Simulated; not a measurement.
**Al3InAs4: the cell at several levels of theory**

Cell and atoms of an ordered 8-atom cell of Al3InAs4 on the zincblende lattice (R3m) are relaxed in turn with PBE and r2SCAN. This is a trial cell built on a prototype, not taken from a measured structure, and it needn't be the compound's ground state.

Program: an electronic-structure code. PAW datasets, plane waves, zero pressure. All values are calculated for a non-magnetic cell, which may be hypothetical.

## (1) The system as given

This is the cell as the run starts from it, not yet at rest; its lengths are not the crystal's.

The symmetry is R3m (No. 160, trigonal); conventional cell a = 3.927 Å, c = 38.480 Å, 21.42 Å³ an atom. Around Al lie 4 As at 2.41 Å; around In lie 4 As at 2.41 Å; around As lie 4 Al at 2.41 Å.

Coordinates:

Space group R3m:H (No. 160). a = 3.927 Å, b = 3.927 Å, c = 38.480 Å, α = 90.00°, β = 90.00°, γ = 120.00°
| atom | site | symmetry | x | y | z |
| --- | --- | --- | --- | --- | --- |
| Al | 3a | 3m | 0.0000 | 0.0000 | 0.0000 |
| Al | 3a | 3m | 0.0000 | 0.0000 | 0.2500 |
| Al | 3a | 3m | 0.3333 | 0.6667 | 0.1667 |
| In | 3a | 3m | 0.6667 | 0.3333 | 0.0833 |
| As | 3a | 3m | 0.0000 | 0.0000 | 0.3125 |
| As | 3a | 3m | 0.3333 | 0.6667 | 0.2292 |
| As | 3a | 3m | 0.6667 | 0.3333 | 0.1458 |
| As | 3a | 3m | 0.0000 | 0.0000 | 0.0625 |

## (2) PBE: cell and atoms

input.yaml

```yaml
crystal:
  lattice:
    - [1.9636946895, 1.1337396576, 12.8268]
    - [-1.9636946895, 1.1337396576, 12.8268]
    - [0.0, -2.2674793152, 12.8268]
  atoms:
    - { symbol: Al, position: [1.0, 0.0, 0.0] }
    - { symbol: Al, position: [0.25, 0.25, 0.25] }
    - { symbol: Al, position: [0.5, 0.5, 0.5] }
    - { symbol: In, position: [0.75, 0.75, 0.75] }
    - { symbol: As, position: [0.3125, 0.3125, 0.3125] }
    - { symbol: As, position: [0.5625, 0.5625, 0.5625] }
    - { symbol: As, position: [0.8125, 0.8125, 0.8125] }
    - { symbol: As, position: [0.0625, 0.0625, 0.0625] }
kpoints:
  mp_grid: { grid: [8, 8, 8] }
hamiltonian:
  xc: pbe
scf:
  occupations: { method: fermi_dirac, width: 0.02 }
relax:
  f_tol: 0.005
  cell: {}
output:
  write_density: true
  write_potential: true
  elf: true
  volumetric_format: npy
```

Started as:

```bash
dft run input.yaml --threads 2 --pin off --max-ram 20275MiB --backend cpu --events-out ev --progress --plain --runs-dir out
```

After this run come: Relaxation with r2SCAN.

**Question.** What will these runs give? Wanted: for each run, a; c; volume; space group; SCF geometries.

As calculated:

| level | a (Å) | c (Å) | volume (Å³/atom) | space group | SCF geometries |
| --- | --- | --- | --- | --- | --- |
| PBE | 4.127 | 40.523 | 24.910 | R3m | 8 |
| r2SCAN | 4.088 | 40.122 | 24.199 | R3m | 6 |

In words: The first relaxation changed the volume by +16.3 % from the start. r2SCAN gives the smallest cell and PBE the largest; they differ by 2.9 % in volume, a mean of 1.0 % in length. The meshes differ: PBE 8×8×8, r2SCAN 6×6×6.

Wall time of the runs with 8 atoms in the input: r2SCAN relaxation, 93 s; PBE relaxation, 2.5 min. They ran on 2 threads of AMD EPYC 7R13 (Zen 3). This isn't a like-for-like benchmark. The hosts were shared with other jobs. The program was a development build.
